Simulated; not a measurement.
CHAlFN, SMILES N#[C][AlH][F], a rigid scan of one bond length

With the program through its Python package.

Run as a notebook:

**Cell 1**
```python
import dft as az
from ase import Atoms
import matplotlib.pyplot as plt
import numpy as np

atoms = Atoms(["N", "C", "Al", "F", "H"], positions=[
    (2.0777, -1.0317, 0.9001),
    (1.0487, -0.5224, 0.4795),
    (-0.6191, 0.2657, -0.2178),
    (-0.9218, 0.1217, -1.9545),
    (-1.5356, 1.0931, 0.7513),
])
system = az.Crystal.molecule_from_ase(atoms)

symbols = [site.symbol for site in system.cartesian_sites]
start = np.array([site.position_ang for site in system.cartesian_sites])
axis = (start[4] - start[2]) / np.linalg.norm(start[4] - start[2])
moving = [4]
lengths, energies = [1.381, 1.444, 1.507, 1.57, 1.632, 1.695, 1.758, 1.852], []
for length in lengths:
    xyz = start.copy()
    xyz[moving] += (length - np.linalg.norm(start[4] - start[2])) * axis
    point = az.Crystal.molecule()
    for symbol, xyz in zip(symbols, xyz):
        point = point.atom(symbol, xyz.tolist())
    base = (
        point.calculation()
        .basis(gaussian="cc-pVDZ")
        .functional("r2SCAN")
    )
    report = base.run(threads=1).report
    energies.append(report["free_energy_ev"])
    print(f"r = {length:6.3f} A  E = {energies[-1]:.5f} eV  <S^2> = {abs(report['mean_field']['state']['spin_squared']):.3f}")
```
Output:
```text
r =  1.381 A  E = -11854.66482 eV  <S^2> = 0.000
r =  1.444 A  E = -11854.85465 eV  <S^2> = 0.000
r =  1.507 A  E = -11854.95395 eV  <S^2> = 0.000
r =  1.570 A  E = -11854.98179 eV  <S^2> = 0.000
r =  1.632 A  E = -11854.95408 eV  <S^2> = 0.000
r =  1.695 A  E = -11854.88193 eV  <S^2> = 0.000
r =  1.758 A  E = -11854.77526 eV  <S^2> = 0.000
r =  1.852 A  E = -11854.56901 eV  <S^2> = 0.000
```

**Cell 2**
```python
# quartic fit about the minimum
fit = np.polynomial.Polynomial.fit(lengths, np.array(energies) - min(energies), 4).convert()
roots = [r.real for r in fit.deriv().roots() if abs(r.imag) < 1e-9 and fit.deriv(2)(r.real) > 0]
r_e = min(roots, key=lambda r: abs(r - lengths[int(np.argmin(energies))]))
print(f"minimum of the fit at {r_e:.4f} A, force constant {fit.deriv(2)(r_e):.2f} eV/A^2")
plt.figure(figsize=(4.5, 3))
plt.plot(lengths, np.array(energies) - min(energies), "o-")
plt.xlabel("bond length (A)")
plt.ylabel("E - E(min) (eV)")
plt.tight_layout()
plt.savefig("scan.png", dpi=100)
```
Output:
```text
minimum of the fit at 1.5669 A, force constant 14.39 eV/A^2
```

What to keep in mind:
- Total energies depend on the basis set; only differences at equal settings carry meaning.
- The rest of the molecule is held rigid at a force-field or estimated start geometry, and the basis set is modest; single-reference methods fail as a bond breaks.
- The orbitals are restricted, so S² is zero by construction.
- The whole script took 9.8 s on 1 thread of Intel(R) Xeon(R) 6975P-C (Granite Rapids) (shared host), peak memory 0.23 GiB.

(Lines on the test bed's own set-up are left out of the output.)
